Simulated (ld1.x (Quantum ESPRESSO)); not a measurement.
# Pm, PAW: a sweep of the radius of the local potential

One potential is built and tested. Then the radius of the local potential is changed, to learn what it costs or gains.

The numbers are computed with ld1.x (Quantum ESPRESSO) 7.5 (PBE, scalar-relativistic, spin-unpolarised reference atom).

1 further run of the same task is left out (it didn't finish).

## (1) The atom and the settings

Typed settings, in words:

* element: promethium (Pm, Z = 61)
* type: PAW
* frozen core: [Kr] 4d10
* valence charge: 15
* reference configuration: 4f5 5s2 5p6 5d0 6s2 6p0
* partial waves: 5s (bound): rcut 2.25, rcutus 2.45 bohr; 6s (bound): rcut 2.25, rcutus 2.45 bohr; 5p (bound): rcut 2.40, rcutus 3.15 bohr; 6p (bound, empty): rcut 2.40, rcutus 3.15 bohr; 5d (bound, empty): rcut 2.00, rcutus 2.40 bohr; 5d channel at 0.75 Ry: rcut 2.00, rcutus 2.40 bohr; 4f (bound): rcut 1.50, rcutus 1.65 bohr; 4f channel at 0.95 Ry: rcut 1.50, rcutus 1.65 bohr
* local potential: all-electron potential smoothed inside 3.15 bohr (lloc = -2)
* core correction: Bessel-smoothed model core inside 1.00 bohr
* augmentation charge: BESSEL, radius 1.50 bohr

An earlier all-electron run gives the scale for the radii.

All-electron outer shells of the reference configuration (PBE, scalar-relativistic, ld1.x):

```json
{"shell": "4p", "level (eV)": "-236.70", "outermost node (bohr)": "0.31", "outermost maximum (bohr)": "0.58"}
{"shell": "4d", "level (eV)": "-122.76", "outermost node (bohr)": "0.29", "outermost maximum (bohr)": "0.60"}
{"shell": "5s", "level (eV)": "-41.87", "outermost node (bohr)": "0.70", "outermost maximum (bohr)": "1.29"}
{"shell": "5p", "level (eV)": "-22.67", "outermost node (bohr)": "0.75", "outermost maximum (bohr)": "1.46"}
{"shell": "6s", "level (eV)": "-3.54", "outermost node (bohr)": "1.74", "outermost maximum (bohr)": "3.72"}
{"shell": "4f", "level (eV)": "-2.15", "outermost node (bohr)": "–", "outermost maximum (bohr)": "0.64"}
{"shell": "5d", "level (eV)": "-1.80", "outermost node (bohr)": "0.86", "outermost maximum (bohr)": "2.20"}
{"shell": "6p", "level (eV)": "-1.22", "outermost node (bohr)": "2.10", "outermost maximum (bohr)": "5.02"}
```

## (2) The first potential

Pm.in reads:

```
 &input
   title='Pm', zed=61., rel=1, dft='PBE', iswitch=3,
   config='[Xe] 4f5 5d0 6s2 6p0',
   nld=4, rlderiv=3.40, eminld=-5.0, emaxld=5.0, deld=0.02
 /
 &inputp
   pseudotype=3, lpaw=.true., tm=.true., lloc=-2, rcloc=3.15,
   nlcc=.true., new_core_ps=.true., rcore=1.00,
   which_augfun='BESSEL', rmatch_augfun=1.50,
   file_pseudopw='Pm.UPF', file_wfcaegen='ae.wfc', file_wfcncgen='nc.wfc', file_beta='beta', file_chi='chi', file_wfcusgen='us.wfc'
 /
8
5S  1  0   2.00   0.00  2.25  2.45  0.0
6S  2  0   2.00   0.00  2.25  2.45  0.0
5P  2  1   6.00   0.00  2.40  3.15  0.0
6P  3  1   0.00   0.00  2.40  3.15  0.0
5D  3  2   0.00   0.00  2.00  2.40  0.0
5D  3  2   0.00   0.75  2.00  2.40  0.0
4F  4  3   5.00   0.00  1.50  1.65  0.0
4F  4  3   0.00   0.95  1.50  1.65  0.0
 &test
   configts(1)='4f5 5s2 5p6 5d0 6s2 6p0'
 /
```

The run is started by

```console
$ ld1.x < Pm.in > Pm.out
```

What the program wrote to Pm.out (without the banner and most projector matrices):

```text
     Program LD1 v.7.5
     --------------------------- All-electron run ----------------------------

     Pm
     scalar relativistic calculation

     atomic number is 61.00
     dft =PBE   lsd =0 sic =0 latt =0  beta=0.20 tr2=1.0E-14
     Exchange-correlation= PBE
                           (   1   4   3   4   0   0   0)
     mesh =1259 r(mesh) = 100.89962 a.u. xmin = -7.00 dx = 0.01250
     1 Ry =  13.60569312 eV, c = 137.03599908

     n l     nl                  e(Ry)          e(Ha)          e(eV)
     1 0     1S 1( 2.00)     -3309.2406     -1654.6203    -45024.5119
     2 0     2S 1( 2.00)      -538.0379      -269.0189     -7320.3782
     2 1     2P 1( 6.00)      -480.4554      -240.2277     -6536.9290
     3 0     3S 1( 2.00)      -117.3281       -58.6640     -1596.3299
     3 1     3P 1( 6.00)       -99.2502       -49.6251     -1350.3677
     4 0     4S 1( 2.00)       -23.3280       -11.6640      -317.3940
     4 1     4P 1( 6.00)       -17.3969        -8.6985      -236.6970
     3 2     3D 1(10.00)       -74.4846       -37.2423     -1013.4152
     5 0     5S 1( 2.00)        -3.0775        -1.5388       -41.8717
     5 1     5P 1( 6.00)        -1.6663        -0.8331       -22.6710
     4 2     4D 1(10.00)        -9.0225        -4.5113      -122.7576
     4 3     4F 1( 5.00)        -0.1582        -0.0791        -2.1523
     5 2     5D 1( 0.00)        -0.1325        -0.0662        -1.8027
     6 0     6S 1( 2.00)        -0.2603        -0.1302        -3.5419
     6 1     6P 1( 0.00)        -0.0897        -0.0448        -1.2198

     final scf error:  5.3E-15 reached in  32 iterations

     Etot =  -20041.139296 Ry,  -10020.569648 Ha, -272673.591103 eV

     Ekin =   21377.325812 Ry,   10688.662906 Ha,  290853.334783 eV
     Encl =  -48731.525912 Ry,  -24365.762956 Ha, -663026.186974 eV
     Eh   =    7770.315099 Ry,    3885.157549 Ha,  105720.522701 eV
     Exc  =    -457.254295 Ry,    -228.627147 Ha,   -6221.261614 eV

     normalization and overlap integrals

     s(1S/1S) =  1.000000  <r> =   0.0232  <r2> =    0.0007  r(max) =   0.0148
     s(2S/2S) =  1.000000  <r> =   0.0990  <r2> =    0.0116  r(max) =   0.0843
     s(2P/2P) =  1.000000  <r> =   0.0871  <r2> =    0.0093  r(max) =   0.0673
     s(3S/3S) =  1.000000  <r> =   0.2605  <r2> =    0.0775  r(max) =   0.2379
     s(3P/3P) =  1.000000  <r> =   0.2588  <r2> =    0.0776  r(max) =   0.2350
     s(4S/4S) =  1.000000  <r> =   0.5929  <r2> =    0.3966  r(max) =   0.5497
     s(4P/4P) =  1.000000  <r> =   0.6278  <r2> =    0.4481  r(max) =   0.5779
     s(3D/3D) =  1.000000  <r> =   0.2362  <r2> =    0.0657  r(max) =   0.1924
     s(5S/5S) =  1.000000  <r> =   1.4405  <r2> =    2.3351  r(max) =   1.2861
     s(5P/5P) =  1.000000  <r> =   1.6938  <r2> =    3.2647  r(max) =   1.4574
     s(4D/4D) =  1.000000  <r> =   0.6882  <r2> =    0.5498  r(max) =   0.6000
     s(4F/4F) =  1.000000  <r> =   1.0687  <r2> =    1.6306  r(max) =   0.6387
     s(5D/5D) =  1.000000  <r> =   3.3295  <r2> =   13.9176  r(max) =   2.2015
     s(6S/6S) =  1.000000  <r> =   4.3769  <r2> =   21.7639  r(max) =   3.7215
     s(6P/6P) =  1.000000  <r> =   6.1009  <r2> =   42.8032  r(max) =   5.0235

     ------------------------ End of All-electron run ------------------------

     --------------------- Generating PAW atomic setup --------------------

      Generating local potential from pseudized AE potential:
      Matching radius rcloc =   3.1500
      Enforcing V''(0)=0 (lloc=-2)

      Local pseudo, rcloc= 3.124 Estimated cut-off energy=     3.57 Ry

      Computing core charge for nlcc:

       r > 1.00 : true rho core
      Core charge pseudized with two Bessel functions
      Integrated core pseudo-charge :  22.22
      Wfc-us  5S rcutus= 2.433  Estimated cut-off energy=     9.44 Ry
      Wfc-us  6S rcutus= 2.433  Estimated cut-off energy=    19.13 Ry
      Wfc-us  5P rcutus= 3.124  Estimated cut-off energy=     8.97 Ry
      Wfc-us  6P rcutus= 3.124  Estimated cut-off energy=    16.83 Ry
      Wfc-us  5D rcutus= 2.373  Estimated cut-off energy=    19.81 Ry
      Wfc-us  5D rcutus= 2.373  Estimated cut-off energy=    22.27 Ry
      Wfc-us  4F rcutus= 1.631  Estimated cut-off energy=    59.64 Ry
      Wfc-us  4F rcutus= 1.631  Estimated cut-off energy=    94.76 Ry

     Required augmentation: BESSEL   radius:    1.500000
     Suggested rho cutoff for augmentation:  67.53 Ry

     Estimated PAW energy = -568.886096 Ryd

     The PAW screened D coefficients
    -1.89711    -0.30315     0.00000     0.00000     0.00000     0.00000
     0.00000     0.00000
    -0.30315    -0.31949     0.00000     0.00000     0.00000     0.00000
     0.00000     0.00000
     0.00000     0.00000    -1.58634    -0.29772     0.00000     0.00000
     0.00000     0.00000
     0.00000     0.00000    -0.29772    -0.60359     0.00000     0.00000
     0.00000     0.00000
     0.00000     0.00000     0.00000     0.00000    -0.46071    -0.44456
     0.00000     0.00000
     0.00000     0.00000     0.00000     0.00000    -0.44456    -0.43205
     0.00000     0.00000
     0.00000     0.00000     0.00000     0.00000     0.00000     0.00000
    -3.30403    -2.02143
     0.00000     0.00000     0.00000     0.00000     0.00000     0.00000
    -2.02143    -2.24419

     The PAW descreened D coefficients (US)
    -2.28808    -1.02815     0.00000     0.00000     0.00000     0.00000
     0.00000     0.00000
    -1.02815    -0.76231     0.00000     0.00000     0.00000     0.00000
     0.00000     0.00000
     0.00000     0.00000     1.25945    -1.40607     0.00000     0.00000
     0.00000     0.00000
     0.00000     0.00000    -1.40607    -1.84659     0.00000     0.00000
     0.00000     0.00000
     0.00000     0.00000     0.00000     0.00000    -0.48747    -0.44605
     0.00000     0.00000
     0.00000     0.00000     0.00000     0.00000    -0.44605    -0.40955
     0.00000     0.00000
     0.00000     0.00000     0.00000     0.00000     0.00000     0.00000
    -1.24998    -0.99263
     0.00000     0.00000     0.00000     0.00000     0.00000     0.00000
    -0.99263    -1.71076

     ------------------- End of pseudopotential generation -------------------

     [... the all-electron block is printed once more ...]


     Computing logarithmic derivative in   3.38853
     Computing logarithmic derivative in   3.38853
     Computing the partial wave expansion
     R is outside the sphere for l=    0 j= 0.00
     R is outside the sphere for l=    0 j= 0.00
     R is outside the sphere for l=    1 j= 0.00
     R is outside the sphere for l=    1 j= 0.00
     R is outside the sphere for l=    2 j= 0.00
     R is outside the sphere for l=    2 j= 0.00
     R is outside the sphere for l=    3 j= 0.00
     R is outside the sphere for l=    3 j= 0.00

     ---------------------- Testing the pseudopotential ----------------------

     Pm
     scalar relativistic calculation

     atomic number is 61.00   valence charge is 15.00
     dft = SLA  PW   PBX  PBC   lsd =0 sic =0 latt =0  beta=0.20 tr2=1.0E-14
     mesh =1259 r(mesh) = 100.89962 xmin = -7.00 dx = 0.01250

     n l     nl             e AE (Ry)        e PS (Ry)    De AE-PS (Ry)
     4 3     4F   1( 5.00)       -0.15819       -0.15824        0.00005
     1 0     5S   1( 2.00)       -3.07751       -3.07757        0.00006
     2 1     5P   1( 6.00)       -1.66629       -1.66632        0.00004
     3 2     5D   1( 0.00)       -0.13249       -0.13253        0.00004
     2 0     6S   1( 2.00)       -0.26032       -0.26035        0.00003
     3 1     6P   1( 0.00)       -0.08965       -0.08968        0.00003

     eps = 6.4E-15  iter =  8

     Etot =  -20041.139296 Ry,  -10020.569648 Ha, -272673.591103 eV
     Etotps =  -568.886072 Ry,    -284.443036 Ha,   -7740.089319 eV

     Ekin =     265.846235 Ry,     132.923118 Ha,    3617.022292 eV
     Encl =    -500.974450 Ry,    -250.487225 Ha,   -6816.104622 eV
     Ehrt =     123.496391 Ry,      61.748196 Ha,    1680.253999 eV
     Ecxc =    -457.254249 Ry,    -228.627124 Ha,   -6221.260987 eV
     (Ecc =     -69.012316 Ry,     -34.506158 Ha,    -938.960391 eV)

     ---------------------- End of pseudopotential test ----------------------
```

Wall time 2.4 s (1 thread, shared host). This counts the later configuration tests of the new file too.

All-electron and pseudo partial waves u(r) = r·R(r), from the program's wave files:

| r (bohr) | 5d AE | 5d PS | 6p AE | 6p PS |
| --- | --- | --- | --- | --- |
| 0.158 | 0.1477 | 0.0016 | 0.0615 | 0.0226 |
| 0.315 | -0.0636 | 0.0119 | -0.0181 | 0.0863 |
| 0.473 | -0.2240 | 0.0380 | -0.1033 | 0.1811 |
| 0.630 | -0.1954 | 0.0827 | -0.0619 | 0.2907 |
| 0.788 | -0.0671 | 0.1456 | 0.0294 | 0.3985 |
| 0.945 | 0.0832 | 0.2211 | 0.1104 | 0.4864 |
| 1.102 | 0.2207 | 0.3019 | 0.1611 | 0.5417 |
| 1.260 | 0.3338 | 0.3802 | 0.1803 | 0.5567 |
| 1.418 | 0.4200 | 0.4480 | 0.1734 | 0.5294 |
| 1.575 | 0.4814 | 0.5000 | 0.1476 | 0.4652 |
| 1.732 | 0.5227 | 0.5352 | 0.1095 | 0.3734 |
| 1.890 | 0.5480 | 0.5553 | 0.0639 | 0.2656 |
| 2.047 | 0.5607 | 0.5638 | 0.0152 | 0.1554 |
| 2.205 | 0.5643 | 0.5648 | -0.0344 | 0.0518 |
| 2.362 | 0.5611 | 0.5611 | -0.0827 | -0.0369 |
| 2.520 | 0.5531 | 0.5531 | -0.1291 | -0.1096 |
| 2.678 | 0.5417 | 0.5417 | -0.1725 | -0.1666 |
| 2.835 | 0.5283 | 0.5283 | -0.2125 | -0.2115 |
| 2.992 | 0.5134 | 0.5134 | -0.2490 | -0.2490 |
| 3.150 | 0.4977 | 0.4977 | -0.2824 | -0.2824 |
| 3.308 | 0.4815 | 0.4815 | -0.3124 | -0.3124 |
| 3.465 | 0.4653 | 0.4653 | -0.3390 | -0.3390 |
| 3.622 | 0.4491 | 0.4491 | -0.3624 | -0.3624 |
| 3.780 | 0.4327 | 0.4327 | -0.3829 | -0.3829 |
| 3.938 | 0.4164 | 0.4164 | -0.4003 | -0.4003 |
| 4.095 | 0.4003 | 0.4003 | -0.4147 | -0.4147 |

## (3) Transferability test

Pm.test.in reads:

```
 &input
   title='Pm', zed=61., rel=1, dft='PBE', iswitch=2,
   config='[Xe] 4f5 5d0 6s2 6p0'
 /
 &test
   file_pseudo='Pm.UPF', nconf=8,
   configts(1)='4f5 5s2 5p6 5d0 6s2 6p0',
   configts(2)='4f5 5s2 5p6 5d0 6s1 6p0',
   configts(3)='4f5 5s2 5p6 5d0 6s0 6p0',
   configts(4)='4f4 5s2 5p6 5d0 6s0 6p0',
   configts(5)='4f5 5s2 5p6 5d0 6s1.5 6p0',
   configts(6)='4f5 5s2 5p6 5d1 6s1 6p0',
   configts(7)='4f3 5s2 5p6 5d0 6s0 6p0',
   configts(8)='4f5 5s1 5p6 5d0 6s2 6p0'
 /
```

The run is started by

```console
$ ld1.x < Pm.test.in > Pm.test.out
```

Pm.test.out, the pseudopotential blocks, each with the warnings that came before it:

```text
     ---------------------- Testing the pseudopotential ----------------------

     Pm
     scalar relativistic calculation

     atomic number is 61.00   valence charge is 15.00
     dft =SLA  PW   PBX  PBC   lsd =0 sic =0 latt =0  beta=0.20 tr2=1.0E-14
     mesh =1259 r(mesh) = 100.89962 xmin = -7.00 dx = 0.01250

     n l     nl             e AE (Ry)        e PS (Ry)    De AE-PS (Ry)
     4 3     4F   1( 5.00)       -0.15819       -0.15824        0.00005
     1 0     5S   1( 2.00)       -3.07751       -3.07757        0.00006
     2 1     5P   1( 6.00)       -1.66629       -1.66632        0.00004
     3 2     5D   1( 0.00)       -0.13249       -0.13253        0.00004
     2 0     6S   1( 2.00)       -0.26032       -0.26035        0.00003
     3 1     6P   1( 0.00)       -0.08965       -0.08968        0.00003

     eps = 6.4E-15  iter =  8

     Etot =  -20041.139296 Ry,  -10020.569648 Ha, -272673.591103 eV
     Etotps =  -568.886072 Ry,    -284.443036 Ha,   -7740.089319 eV

     Ekin =     265.846235 Ry,     132.923118 Ha,    3617.022292 eV
     Encl =    -500.974450 Ry,    -250.487225 Ha,   -6816.104623 eV
     Ehrt =     123.496391 Ry,      61.748196 Ha,    1680.253999 eV
     Ecxc =    -457.254249 Ry,    -228.627124 Ha,   -6221.260987 eV
     (Ecc =     -69.012316 Ry,     -34.506158 Ha,    -938.960391 eV)

     ---------------------- End of pseudopotential test ----------------------

     ---------------------- Testing the pseudopotential ----------------------

     Pm
     [...]
     n l     nl             e AE (Ry)        e PS (Ry)    De AE-PS (Ry)
     4 3     4F   1( 5.00)       -0.59916       -0.59821       -0.00095
     1 0     5S   1( 2.00)       -3.52342       -3.52344        0.00002
     2 1     5P   1( 6.00)       -2.11112       -2.11113        0.00002
     3 2     5D   1( 0.00)       -0.53395       -0.53396        0.00001
     2 0     6S   1( 1.00)       -0.61079       -0.61075       -0.00004
     3 1     6P   1( 0.00)       -0.38764       -0.38773        0.00008

     eps = 3.5E-15  iter = 14

     Etot =  -20040.707645 Ry,  -10020.353822 Ha, -272667.718180 eV
     Etotps =  -568.454255 Ry,    -284.227127 Ha,   -7734.214144 eV
     dEtot_ae =       0.431652 Ry
     dEtot_ps =       0.431817 Ry,   Delta E=      -0.000166 Ry

     [...]
     ---------------------- End of pseudopotential test ----------------------

     ---------------------- Testing the pseudopotential ----------------------

     Pm
     [...]
     n l     nl             e AE (Ry)        e PS (Ry)    De AE-PS (Ry)
     4 3     4F   1( 5.00)       -1.11651       -1.11470       -0.00181
     1 0     5S   1( 2.00)       -4.04600       -4.04628        0.00029
     2 1     5P   1( 6.00)       -2.62929       -2.62958        0.00029
     3 2     5D   1( 0.00)       -0.99993       -1.00013        0.00020
     2 0     6S   1( 0.00)       -0.99884       -0.99911        0.00026
     3 1     6P   1( 0.00)       -0.71435       -0.71496        0.00061

     eps = 3.5E-15  iter = 12

     Etot =  -20039.903542 Ry,  -10019.951771 Ha, -272656.777802 eV
     Etotps =  -567.649881 Ry,    -283.824940 Ha,   -7723.270080 eV
     dEtot_ae =       1.235755 Ry
     dEtot_ps =       1.236191 Ry,   Delta E=      -0.000436 Ry

     [...]
     ---------------------- End of pseudopotential test ----------------------

     BEWARE! Errors in PS-KS equations
     Warning: n=1, l=0 expected 0 nodes, found 1
     Warning: n=2, l=0 expected 1 nodes, found 4
     Warning: n=2, l=1 expected 0 nodes, found 1
     ---------------------- Testing the pseudopotential ----------------------

     Pm
     [...]
     n l     nl             e AE (Ry)        e PS (Ry)    De AE-PS (Ry)
     4 3     4F   1( 4.00)       -2.32653       -2.65036        0.32384  !
     1 0     5S   1( 2.00)       -5.09144       -6.59793        1.50649  !
     2 1     5P   1( 6.00)       -3.60435       -3.60435        0.00000
     3 2     5D   1( 0.00)       -1.78589       -1.78589        0.00000
     2 0     6S   1( 0.00)       -1.59068       -1.59068        0.00000
     3 1     6P   1( 0.00)       -1.22427       -1.22427        0.00000

     eps = 3.0E-20  iter =  6

     Etot =  -20038.198647 Ry,  -10019.099323 Ha, -272633.581524 eV
     Etotps =  -476.294552 Ry,    -238.147276 Ha,   -6480.317517 eV
     dEtot_ae =       2.940650 Ry
     dEtot_ps =      92.591520 Ry,   Delta E=     -89.650870 Ry

     [...]
     ---------------------- End of pseudopotential test ----------------------

     ---------------------- Testing the pseudopotential ----------------------

     Pm
     [...]
     n l     nl             e AE (Ry)        e PS (Ry)    De AE-PS (Ry)
     4 3     4F   1( 5.00)       -0.36809       -0.36772       -0.00037
     1 0     5S   1( 2.00)       -3.28977       -3.28983        0.00005
     2 1     5P   1( 6.00)       -1.87832       -1.87837        0.00006
     3 2     5D   1( 0.00)       -0.32406       -0.32409        0.00002
     2 0     6S   1( 1.50)       -0.42999       -0.42998       -0.00000
     3 1     6P   1( 0.00)       -0.23267       -0.23269        0.00002

     eps = 9.8E-15  iter = 14

     Etot =  -20040.967306 Ry,  -10020.483653 Ha, -272671.251053 eV
     Etotps =  -568.714001 Ry,    -284.357001 Ha,   -7737.748177 eV
     dEtot_ae =       0.171990 Ry
     dEtot_ps =       0.172071 Ry,   Delta E=      -0.000080 Ry

     [...]
     ---------------------- End of pseudopotential test ----------------------

     ---------------------- Testing the pseudopotential ----------------------

     Pm
     [...]
     n l     nl             e AE (Ry)        e PS (Ry)    De AE-PS (Ry)
     4 3     4F   1( 5.00)       -0.08121       -0.08267        0.00147
     1 0     5S   1( 2.00)       -2.99314       -2.99296       -0.00018
     2 1     5P   1( 6.00)       -1.58756       -1.58728       -0.00028
     3 2     5D   1( 1.00)       -0.08851       -0.08850       -0.00001
     2 0     6S   1( 1.00)       -0.23184       -0.23191        0.00007
     3 1     6P   1( 0.00)       -0.07681       -0.07692        0.00011

     eps = 9.2E-15  iter = 17

     Etot =  -20041.002962 Ry,  -10020.501481 Ha, -272671.736179 eV
     Etotps =  -568.749566 Ry,    -284.374783 Ha,   -7738.232054 eV
     dEtot_ae =       0.136334 Ry
     dEtot_ps =       0.136506 Ry,   Delta E=      -0.000172 Ry

     [...]
     ---------------------- End of pseudopotential test ----------------------

     BEWARE! Errors in PS-KS equations
     ---------------------- Testing the pseudopotential ----------------------

     Pm
     [...]
     n l     nl             e AE (Ry)        e PS (Ry)    De AE-PS (Ry)
     4 3     4F   1( 3.00)       -3.73840       -4.42137        0.68297  !
     1 0     5S   1( 2.00)       -6.25274       -7.97590        1.72316  !
     2 1     5P   1( 6.00)       -4.68580       -4.68580        0.00000
     3 2     5D   1( 0.00)       -2.68452       -2.68452        0.00000
     2 0     6S   1( 0.00)       -2.25992       -2.25992        0.00000
     3 1     6P   1( 0.00)       -1.81826       -1.81826        0.00000

     eps = 1.7E-19  iter =  6

     Etot =  -20035.177748 Ry,  -10017.588874 Ha, -272592.480102 eV
     Etotps =  -488.201831 Ry,    -244.100916 Ha,   -6642.324299 eV
     dEtot_ae =       5.961549 Ry
     dEtot_ps =      80.684241 Ry,   Delta E=     -74.722692 Ry

     [...]
     ---------------------- End of pseudopotential test ----------------------
```

3 tests gave no usable energy difference (4f4 5s2 5p6 5d0 6s0 6p0; 4f3 5s2 5p6 5d0 6s0 6p0; 4f5 5s1 5p6 5d0 6s2 6p0); the test run stopped with "negative rho".

Excitation and ionisation energies from 4f5 5s2 5p6 5d0 6s2 6p0, with the error of the potential.

| valence configuration | charge | ΔE all-electron (eV) | error AE − PS (meV) |
| --- | --- | --- | --- |
| 4f5 5s2 5p6 5d0 6s1 6p0 | +1 | 5.873 | -2.3 |
| 4f5 5s2 5p6 5d0 6s0 6p0 | +2 | 16.813 | -5.9 |
| 4f5 5s2 5p6 5d0 6s1.5 6p0 | +0.5 | 2.340 | -1.1 |
| 4f5 5s2 5p6 5d1 6s1 6p0 | 0 | 1.855 | -2.3 |

(Part 1 of 2 ends here.)
